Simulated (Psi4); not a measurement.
**CH4AlClO (SMILES C[O][AlH][Cl]): CCSD/3-21G**

Aim: the energy change on altering one bond length of CH4AlClO at CCSD/3-21G, from 2 runs. 

The calculation is run with Psi4 1.11.

## (1) Starting point

CH4AlClO: 8 atoms, total charge 0, spin state singlet. SMILES: `C[O][AlH][Cl]`. The shape is that of a PBE0-D4/def2-TZVP optimisation. This is one conformer, not always the lowest.

Bond lengths: C1–O2 1.400 Å, O2–Al3 1.672 Å, Al3–Cl4 2.097 Å, C1–H5 1.094 Å, C1–H6 1.096 Å, C1–H7 1.094 Å, Al3–H8 1.563 Å. Angles: C1–O2–Al3 136.5°, O2–Al3–Cl4 118.9°, O2–C1–H5 109.9°, O2–C1–H6 112.3°, O2–C1–H7 109.8°, O2–Al3–H8 119.8°, Cl4–Al3–H8 121.3°, H5–C1–H6 108.3°, H5–C1–H7 108.0°, H6–C1–H7 108.3°.

## (2) The energy at CCSD/3-21G

Contents of job.inp:

```
memory 1600 MB

molecule molecule1 {
  C      0.132200     1.250600     0.263000
  O      0.645300     0.052000    -0.246000
  Al     0.103400    -1.519700    -0.426600
  Cl    -1.829000    -2.007800     0.224400
  H      0.118400     2.012400    -0.522500
  H     -0.886500     1.136200     0.650000
  H      0.770200     1.612600     1.075000
  H      1.038000    -2.593300    -1.072900
  symmetry c1
}

set {
  basis 3-21G
  puream true
  scf_type pk
  num_frozen_docc 12
}

energy_value, wavefunction = energy("ccsd", return_wfn=True)
```

Command:

```
psi4 job.inp job.out -n 1
```

job.out:

```text
[...]
  Running in c1 symmetry.
[...]
  Nuclear repulsion =  196.040773346777712
[...]
  Multiplicity = 1
[...]
  Nalpha       = 24
  Nbeta        = 24
[...]
    Number of basis functions: 52
[...]
   @RHF iter   1:  -812.35332960939320   -9.29849e-01   7.65074e-03 DIIS/ADIIS
[...]
   @RHF iter  11:  -812.42570789175466   -2.04636e-12   2.92935e-09 DIIS
[...]
    Orbital Energies [Eh]
    ---------------------
    Doubly Occupied:
       1A   -104.089688     2A    -58.119283     3A    -20.444878
       4A    -11.227786     5A    -10.484671     6A     -7.947784
       7A     -7.944551     8A     -7.944362     9A     -4.926868
      10A     -3.231559    11A     -3.230796    12A     -3.229606
      13A     -1.334377    14A     -1.087666    15A     -0.927957
      16A     -0.663631    17A     -0.627891    18A     -0.620657
      19A     -0.552143    20A     -0.492907    21A     -0.474829
      22A     -0.454377    23A     -0.448331    24A     -0.442698
[...]
  @RHF Final Energy:  -812.42570789175466
   => Energetics <=
    Nuclear Repulsion Energy =            196.0407733467777120
    One-Electron Energy =               -1515.0343671464243016
    Two-Electron Energy =                 506.5678859078918777
    Total Energy =                       -812.4257078917546551
[...]
 Multipole Moments:
 ------------------------------------------------------------------------------------
     Multipole            Electronic (a.u.)      Nuclear  (a.u.)        Total (a.u.)
 ------------------------------------------------------------------------------------
 L = 1.  Multiply by 2.5417464519 to convert [e a0] to [Debye]
 Dipole X            :         -3.0459252            3.5374040            0.4914787
 Dipole Y            :         -6.6302324            7.1758341            0.5456017
 Dipole Z            :         -0.4570785            0.3982387           -0.0588397
 Magnitude           :                                                    0.7366781
[...]
      * MP2 total energy                      = -812.709821412971110
[...]
      * CCSD total energy                     = -812.737860296613576
[...]
```

Run time: 4.5 s. Hardware: 1 thread of Intel Xeon 6975P-C (Granite Rapids), shared host; peak memory 0.22 GiB.

## (3) The distorted shape

Contents of input.inp:

```
memory 1.6 GB

molecule molecule1 {
  0 1
  C     -0.054709     1.465308     0.392253
  O      0.458391     0.266708    -0.116747
  Al    -0.083509    -1.304992    -0.297347
  Cl    -2.015909    -1.793092     0.353653
  H     -0.068509     2.227108    -0.393247
  H     -1.073409     1.350908     0.779253
  H      0.583291     1.827308     1.204253
  H      1.038000    -2.593300    -1.072900
  symmetry c1
}

set puream true
set scf_type pk
set num_frozen_docc 12

energy('ccsd/3-21G')
```

Command:

```
psi4 -n 1 input.inp input.out
```

input.out:

```text
[...]
  Running in c1 symmetry.
[...]
  Nuclear repulsion =  194.892415316106252
[...]
  Multiplicity = 1
[...]
  Nalpha       = 24
  Nbeta        = 24
[...]
    Number of basis functions: 52
[...]
   @RHF iter   1:  -812.33382044900793   -9.73370e-01   7.65475e-03 ADIIS/DIIS
[...]
   @RHF iter  11:  -812.40689478719196   -3.75167e-12   3.28757e-09 DIIS
[...]
    Orbital Energies [Eh]
    ---------------------
    Doubly Occupied:
       1A   -104.096017     2A    -58.140217     3A    -20.450168
       4A    -11.231408     5A    -10.490879     6A     -7.953986
       7A     -7.950692     8A     -7.950497     9A     -4.943516
      10A     -3.248770    11A     -3.248208    12A     -3.246146
      13A     -1.339390    14A     -1.093255    15A     -0.931644
      16A     -0.666324    17A     -0.631631    18A     -0.623064
      19A     -0.547431    20A     -0.484596    21A     -0.479849
      22A     -0.455097    23A     -0.447151    24A     -0.429112
[...]
  @RHF Final Energy:  -812.40689478719196
   => Energetics <=
    Nuclear Repulsion Energy =            194.8924153161062520
    One-Electron Energy =               -1512.4405245728239606
    Two-Electron Energy =                 505.1412144695257211
    Total Energy =                       -812.4068947871919590
[...]
 Multipole Moments:
 ------------------------------------------------------------------------------------
     Multipole            Electronic (a.u.)      Nuclear  (a.u.)        Total (a.u.)
 ------------------------------------------------------------------------------------
 L = 1.  Multiply by 2.5417464519 to convert [e a0] to [Debye]
 Dipole X            :         -3.3449256            3.7087933            0.3638677
 Dipole Y            :         -6.2876689            6.9789540            0.6912851
 Dipole Z            :         -0.2505376            0.2797180            0.0291805
 Magnitude           :                                                    0.7817457
[...]
      * MP2 total energy                      = -812.693370022019735
[...]
      * CCSD total energy                     = -812.723675163745156
[...]
```

It took 4.8 s on 1 thread of Intel Xeon 6975P-C (Granite Rapids), shared host; peak memory 0.22 GiB.

## (4) What came out

At CCSD/3-21G, 12 core orbitals frozen:

```
                                                          quantity          value
                                         first shape: total energy  -812.73786 Eh
                  first shape: HOMO energy (Hartree–Fock orbitals)      -12.05 eV
                  first shape: LUMO energy (Hartree–Fock orbitals)        1.89 eV
                first shape: HOMO–LUMO gap (Hartree–Fock orbitals)       13.93 eV
         first shape: correlation energy (12 core orbitals frozen)     -312.2 mEh
                                        first shape: T1 diagnostic          0.015
                                     distorted shape: total energy  -812.72368 Eh
              distorted shape: HOMO energy (Hartree–Fock orbitals)      -11.68 eV
              distorted shape: LUMO energy (Hartree–Fock orbitals)        1.79 eV
            distorted shape: HOMO–LUMO gap (Hartree–Fock orbitals)       13.46 eV
     distorted shape: correlation energy (12 core orbitals frozen)     -316.8 mEh
                                    distorted shape: T1 diagnostic          0.016
energy change with the Al3–H8 bond stretched from 1.563 to 1.876 Å       0.386 eV
```

**Reading.** With the Al3–H8 bond stretched from 1.563 to 1.876 Å the energy rises by 0.39 eV (37.2 kJ/mol). The first shape isn't relaxed at this level, so the change isn't measured from a minimum.
